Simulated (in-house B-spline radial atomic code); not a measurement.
# Og⁷⁰⁺: binding energies from hole states

Aim: the cost of two holes at once in Og⁷⁰⁺, against the sum of the two single holes.

The numbers are computed with in-house B-spline radial atomic code version 1 (Dirac-Hartree-Fock, average of configuration, Fermi nucleus, basis-set limit), except any that are marked as measured or tabulated.

### Step 1. What is computed

| Property | Result |
| --- | --- |
| element | oganesson (Z = 118) |
| charge | +70 |
| electrons | 48 |
| configuration | [Kr] 4d10 4f2 |
| Hamiltonian | Dirac-Coulomb |
| nucleus | Fermi, rms radius 6.135 fm |

The outer shells:

[Kr] 4d10 4f2
```
[Kr] core
4d [↑↓][↑↓][↑↓][↑↓][↑↓]
4f [↑ ][↑ ][  ][  ][  ][  ][  ]
```

The boxes draw the filling by Hund's rule, which heavy ions in jj coupling don't follow; these runs average over all states of the configuration.

The configuration is taken from the isoelectronic series, and need not be the lowest at this charge.

Settings of the run:

```ini
Z = 118
electrons = 48.0
configuration = [Kr] 4d10 4f2
hamiltonian = dirac
method = hf
spin_polarised = False
nucleus = fermi
rms_radius = 6.1351936736526005
mass_number = 295
atomic_mass = 295.216178
speed_of_light = 137.035999084
```

The reference is known from an earlier run: -50705.196266 hartree in all. Up to eight levels, counted from the top:

| orbital | occupation | energy (eV) | <r> (bohr) |
| --- | --- | --- | --- |
| 3d5/2 | 6 | -11253.4 | 0.1027 |
| 4s1/2 | 2 | -7525.35 | 0.1995 |
| 4p1/2 | 2 | -7269.50 | 0.1937 |
| 4p3/2 | 4 | -6059.54 | 0.2316 |
| 4d3/2 | 4 | -5660.19 | 0.2199 |
| 4d5/2 | 6 | -5465.06 | 0.2292 |
| 4f5/2 | 0.857143 | -5029.15 | 0.2040 |
| 4f7/2 | 1.14286 | -4966.83 | 0.2082 |

Single holes known from earlier runs (ΔSCF): 1s 226805.6 eV, 2p1/2 49860.5 eV, 2p3/2 35083.8 eV, 3p3/2 12652.2 eV, 3d5/2 11241.2 eV, 4p1/2 7266.54 eV, 4f 4991.11 eV.

### Step 2. The 2p3/2 and 2p3/2 holes

In configurations, a minus sign after the shell means j = l − 1/2 and a plus sign j = l + 1/2; the count of electrons follows.

Settings: those of step 1 with these lines changed.

```diff
@@ -1,4 +1,4 @@
 Z = 118
-electrons = 48.0
-configuration = [Kr] 4d10 4f2
+electrons = 46.0
+configuration = 1s2 2s2 2p-2 2p+2 3s2 3p6 3d10 4s2 4p6 4d10 4f2
 hamiltonian = dirac
```

The program writes no log. Results of the run, from its result record (rounded, main fields):

```text
{
  "status": "converged",
  "iterations": 8,
  "energy [hartree]": {"total": -48108.1105714, "kinetic": 76636.8417955, "nuclear": -132371.968459, "coulomb": 8136.83848866, "exact_exchange": -509.822396055},
  "breit [hartree]": {"gaunt": 94.36527, "retardation": -8.296519, "frequency_dependence": -1.763478},
  "qed [hartree]": {"uehling": -46.8365, "wichmann_kroll": 3.02186},
  "recoil [hartree]": 0.04544818,
  "orbitals [hartree, bohr; first row names the columns]": [
    ["name", "occ", "eps", "<r>"],
    ["1s1/2", 2.0, -8390.0339, 0.0088186],
    ["2s1/2", 2.0, -1907.4554, 0.035943],
    ["2p1/2", 2.0, -1877.8518, 0.027258],
    ["2p3/2", 2.0, -1327.638, 0.041753],
    ["3s1/2", 2.0, -640.74455, 0.095145],
    ["3p1/2", 2.0, -623.72307, 0.087026],
    ["3p3/2", 4.0, -483.39793, 0.11152],
    ["3d3/2", 4.0, -455.75231, 0.094292],
    ["3d5/2", 6.0, -432.46984, 0.10089],
    ["4s1/2", 2.0, -288.03843, 0.19652],
    ["4p1/2", 2.0, -279.20166, 0.1903],
    ["4p3/2", 4.0, -232.84815, 0.22746],
    ["4d3/2", 4.0, -218.83676, 0.2149],
    ["4d5/2", 6.0, -211.04251, 0.22432],
    ["4f5/2", 0.85714, -195.09616, 0.19885],
    ["4f7/2", 1.1429, -192.57092, 0.20308]
  ],
  "sum_r [bohr^k]": {"-1": 1123.37, "1": 6.312045, "2": 1.275453},
  "energy_minus_base [hartree]": 2597.08569
}
```

It took 0.64 s on 1 thread, shared host.

energy_minus_base is the energy less that of the reference run.

### Step 3. The 1s and 4p1/2 holes

Settings: those of step 2 with these lines changed.

```diff
@@ -2,3 +2,3 @@
 electrons = 46.0
-configuration = 1s2 2s2 2p-2 2p+2 3s2 3p6 3d10 4s2 4p6 4d10 4f2
+configuration = 1s1 2s2 2p6 3s2 3p6 3d10 4s2 4p-1 4p+4 4d10 4f2
 hamiltonian = dirac
```

Result record:

```text
{
  "status": "converged",
  "iterations": 8,
  "energy [hartree]": {"total": -42095.9040512, "kinetic": 63821.099322, "nuclear": -113565.189831, "coulomb": 8086.42575903, "exact_exchange": -438.239300726},
  "breit [hartree]": {"gaunt": 56.11119, "retardation": -7.004685, "frequency_dependence": -1.794072},
  "qed [hartree]": {"uehling": -30.21665, "wichmann_kroll": 1.947448},
  "recoil [hartree]": 0.04247593,
  "orbitals [hartree, bohr; first row names the columns]": [
    ["name", "occ", "eps", "<r>"],
    ["1s1/2", 1.0, -8451.4094, 0.0088101],
    ["2s1/2", 2.0, -1909.439, 0.035794],
    ["2p1/2", 2.0, -1885.1345, 0.02701],
    ["2p3/2", 4.0, -1322.4178, 0.041539],
    ["3s1/2", 2.0, -638.39363, 0.095201],
    ["3p1/2", 2.0, -621.9003, 0.087043],
    ["3p3/2", 4.0, -481.23796, 0.11184],
    ["3d3/2", 4.0, -450.9777, 0.094906],
    ["3d5/2", 6.0, -428.60223, 0.10145],
    ["4s1/2", 2.0, -287.02532, 0.19693],
    ["4p1/2", 1.0, -278.94776, 0.1904],
    ["4p3/2", 4.0, -232.19885, 0.22806],
    ["4d3/2", 4.0, -217.28162, 0.21627],
    ["4d5/2", 6.0, -210.03307, 0.2254],
    ["4f5/2", 0.85714, -193.97783, 0.20029],
    ["4f7/2", 1.1429, -191.66061, 0.20443]
  ],
  "sum_r [bohr^k]": {"-1": 963.4363, "1": 6.220057, "2": 1.248569},
  "energy_minus_base [hartree]": 8609.29222
}
```

It took 0.66 s on 1 thread, shared host.

### Step 4. The 3d5/2 and 4f holes

Settings: those of step 3 with these lines changed.

```diff
@@ -2,3 +2,3 @@
 electrons = 46.0
-configuration = 1s1 2s2 2p6 3s2 3p6 3d10 4s2 4p-1 4p+4 4d10 4f2
+configuration = 1s2 2s2 2p6 3s2 3p6 3d-4 3d+5 4s2 4p6 4d10 4f1
 hamiltonian = dirac
```

Result record:

```text
{
  "status": "converged",
  "iterations": 8,
  "energy [hartree]": {"total": -50103.7837163, "kinetic": 78719.6896971, "nuclear": -136842.04749, "coulomb": 8570.30953954, "exact_exchange": -551.735463045},
  "breit [hartree]": {"gaunt": 105.2281, "retardation": -10.13942, "frequency_dependence": -3.186404},
  "qed [hartree]": {"uehling": -46.70678, "wichmann_kroll": 3.017031},
  "recoil [hartree]": 0.0428895,
  "orbitals [hartree, bohr; first row names the columns]": [
    ["name", "occ", "eps", "<r>"],
    ["1s1/2", 2.0, -8353.3117, 0.0088235],
    ["2s1/2", 2.0, -1885.7204, 0.036101],
    ["2p1/2", 2.0, -1849.0225, 0.027421],
    ["2p3/2", 4.0, -1305.0696, 0.041912],
    ["3s1/2", 2.0, -632.7226, 0.095922],
    ["3p1/2", 2.0, -614.21113, 0.087967],
    ["3p3/2", 4.0, -477.16457, 0.1127],
    ["3d3/2", 4.0, -447.94779, 0.095664],
    ["3d5/2", 5.0, -426.13175, 0.1025],
    ["4s1/2", 2.0, -285.76458, 0.19792],
    ["4p1/2", 2.0, -276.5424, 0.192],
    ["4p3/2", 4.0, -231.05932, 0.22916],
    ["4d3/2", 4.0, -216.72298, 0.21706],
    ["4d5/2", 6.0, -209.2555, 0.22591],
    ["4f5/2", 0.42857, -194.01843, 0.20054],
    ["4f7/2", 0.57143, -191.48406, 0.20481]
  ],
  "sum_r [bohr^k]": {"-1": 1161.246, "1": 6.149264, "2": 1.244125},
  "energy_minus_base [hartree]": 601.41255
}
```

It took 0.67 s on 1 thread, shared host.

Radial density 4πr²n(r) and radial functions P(r) = rR(r):

| r (bohr) | 4πr²n | 3d5/2 | 4f7/2 |
| --- | --- | --- | --- |
| 0.000857 | 92.06 | 0.0001 | 0.0000 |
| 0.00123 | 125.1 | 0.0003 | 0.0000 |
| 0.00176 | 162.1 | 0.0009 | 0.0000 |
| 0.00252 | 198.1 | 0.0024 | 0.0000 |
| 0.00362 | 224.2 | 0.0065 | 0.0000 |
| 0.00519 | 229.7 | 0.0173 | 0.0002 |
| 0.00743 | 212.1 | 0.0447 | 0.0006 |
| 0.0107 | 188.4 | 0.1129 | 0.0022 |
| 0.0153 | 192.5 | 0.2662 | 0.0079 |
| 0.0219 | 227.8 | 0.5865 | 0.0270 |
| 0.0314 | 236.7 | 1.1734 | 0.0859 |
| 0.0450 | 200.8 | 2.0399 | 0.2472 |
| 0.0645 | 213.0 | 2.9208 | 0.6207 |
| 0.0924 | 212.3 | 3.1943 | 1.2924 |
| 0.133 | 119.8 | 2.3903 | 2.0984 |
| 0.190 | 121.9 | 1.0781 | 2.3864 |
| 0.272 | 76.13 | 0.2431 | 1.6851 |
| 0.390 | 9.039 | 0.0228 | 0.6031 |
| 0.560 | 0.1153 | 0.0009 | 0.0801 |
| 0.802 | 7.309e-05 | 0.0000 | 0.0026 |

On the record's full grid the radial density has clear maxima near r = 0.0043, 0.026, 0.077, 0.19 bohr.

X-ray form factor of the spherical density:

| sinθ/λ (1/Å) | f (electrons) |
| --- | --- |
| 0 | 46.000 |
| 0.1 | 45.908 |
| 0.2 | 45.635 |
| 0.3 | 45.186 |
| 0.4 | 44.568 |
| 0.6 | 42.873 |
| 0.8 | 40.667 |
| 1 | 38.091 |
| 1.4 | 32.435 |
| 1.8 | 26.999 |
| 2.5 | 19.851 |
| 4 | 13.228 |
| 6 | 8.444 |

### Step 5. The 2p1/2 and 3p3/2 holes

Settings: those of step 4 with these lines changed.

```diff
@@ -2,3 +2,3 @@
 electrons = 46.0
-configuration = 1s2 2s2 2p6 3s2 3p6 3d-4 3d+5 4s2 4p6 4d10 4f1
+configuration = 1s2 2s2 2p-1 2p+4 3s2 3p-2 3p+3 3d10 4s2 4p6 4d10 4f2
 hamiltonian = dirac
```

Result record:

```text
{
  "status": "converged",
  "iterations": 8,
  "energy [hartree]": {"total": -48397.9846916, "kinetic": 74748.8913842, "nuclear": -130845.667222, "coulomb": 8206.67846662, "exact_exchange": -507.887320245},
  "breit [hartree]": {"gaunt": 92.77349, "retardation": -9.137214, "frequency_dependence": -3.196583},
  "qed [hartree]": {"uehling": -45.59979, "wichmann_kroll": 2.926984},
  "recoil [hartree]": 0.04907341,
  "orbitals [hartree, bohr; first row names the columns]": [
    ["name", "occ", "eps", "<r>"],
    ["1s1/2", 2.0, -8393.7952, 0.0088124],
    ["2s1/2", 2.0, -1903.8634, 0.035947],
    ["2p1/2", 1.0, -1874.8054, 0.02737],
    ["2p3/2", 4.0, -1321.4547, 0.041682],
    ["3s1/2", 2.0, -638.25517, 0.095318],
    ["3p1/2", 2.0, -620.45011, 0.08725],
    ["3p3/2", 3.0, -482.25763, 0.11213],
    ["3d3/2", 4.0, -452.87112, 0.094832],
    ["3d5/2", 6.0, -430.408, 0.10123],
    ["4s1/2", 2.0, -287.55244, 0.19685],
    ["4p1/2", 2.0, -278.45929, 0.19078],
    ["4p3/2", 4.0, -232.47524, 0.22755],
    ["4d3/2", 4.0, -218.15733, 0.21561],
    ["4d5/2", 6.0, -210.62676, 0.2248],
    ["4f5/2", 0.85714, -194.86078, 0.19933],
    ["4f7/2", 1.1429, -192.32329, 0.20357]
  ],
  "sum_r [bohr^k]": {"-1": 1110.402, "1": 6.272005, "2": 1.270245},
  "energy_minus_base [hartree]": 2307.21157
}
```

It took 0.66 s on 1 thread, shared host.

### Step 6. The 1s and 1s holes

Settings: those of step 5 with these lines changed.

```diff
@@ -2,3 +2,3 @@
 electrons = 46.0
-configuration = 1s2 2s2 2p-1 2p+4 3s2 3p-2 3p+3 3d10 4s2 4p6 4d10 4f2
+configuration = 2s2 2p6 3s2 3p6 3d10 4s2 4p6 4d10 4f2
 hamiltonian = dirac
```

Result record:

```text
{
  "status": "converged",
  "iterations": 8,
  "energy [hartree]": {"total": -33929.6386719, "kinetic": 49033.3724374, "nuclear": -90261.8883498, "coulomb": 7737.9034129, "exact_exchange": -439.026172358},
  "breit [hartree]": {"gaunt": 36.27108, "retardation": -3.739265, "frequency_dependence": -0.2676775},
  "qed [hartree]": {"uehling": -13.6534, "wichmann_kroll": 0.8784521},
  "recoil [hartree]": 0.04193175,
  "orbitals [hartree, bohr; first row names the columns]": [
    ["name", "occ", "eps", "<r>"],
    ["2s1/2", 2.0, -1935.7187, 0.035529],
    ["2p1/2", 2.0, -1924.3963, 0.02661],
    ["2p3/2", 4.0, -1342.3637, 0.041174],
    ["3s1/2", 2.0, -646.20339, 0.094402],
    ["3p1/2", 2.0, -632.54252, 0.085855],
    ["3p3/2", 4.0, -486.92895, 0.11083],
    ["3d3/2", 4.0, -456.50868, 0.093952],
    ["3d5/2", 6.0, -433.23178, 0.10055],
    ["4s1/2", 2.0, -289.72698, 0.19542],
    ["4p1/2", 2.0, -281.86821, 0.18852],
    ["4p3/2", 4.0, -233.98724, 0.22638],
    ["4d3/2", 4.0, -219.13004, 0.21447],
    ["4d5/2", 6.0, -211.31339, 0.22393],
    ["4f5/2", 0.85714, -194.8855, 0.19904],
    ["4f7/2", 1.1429, -192.37657, 0.20327]
  ],
  "sum_r [bohr^k]": {"-1": 765.3968, "1": 6.349671, "2": 1.270271},
  "energy_minus_base [hartree]": 16775.5576
}
```

Run time: 0.61 s. Hardware: 1 thread, shared host.

### Step 7. Binding energies

| two holes | ΔSCF (eV) | less the two single holes (eV) |
| --- | --- | --- |
| 2p3/2 and 2p3/2 | 70670.3 | 502.63 |
| 1s and 4p1/2 | 234270.8 | 198.62 |
| 3d5/2 and 4f | 16365.3 | 132.97 |
| 2p1/2 and 3p3/2 | 62782.4 | 269.66 |
| 1s and 1s | 456486.2 | 2874.93 |

**Reading.** Two holes cost more than the sum of each, because the second electron leaves a more charged ion. The excess runs from 133.0 eV (3d5/2 and 4f) to 2874.9 eV (1s and 1s); it tends to be largest where both holes are compact. Values are for the free ion, measured from the vacuum level.
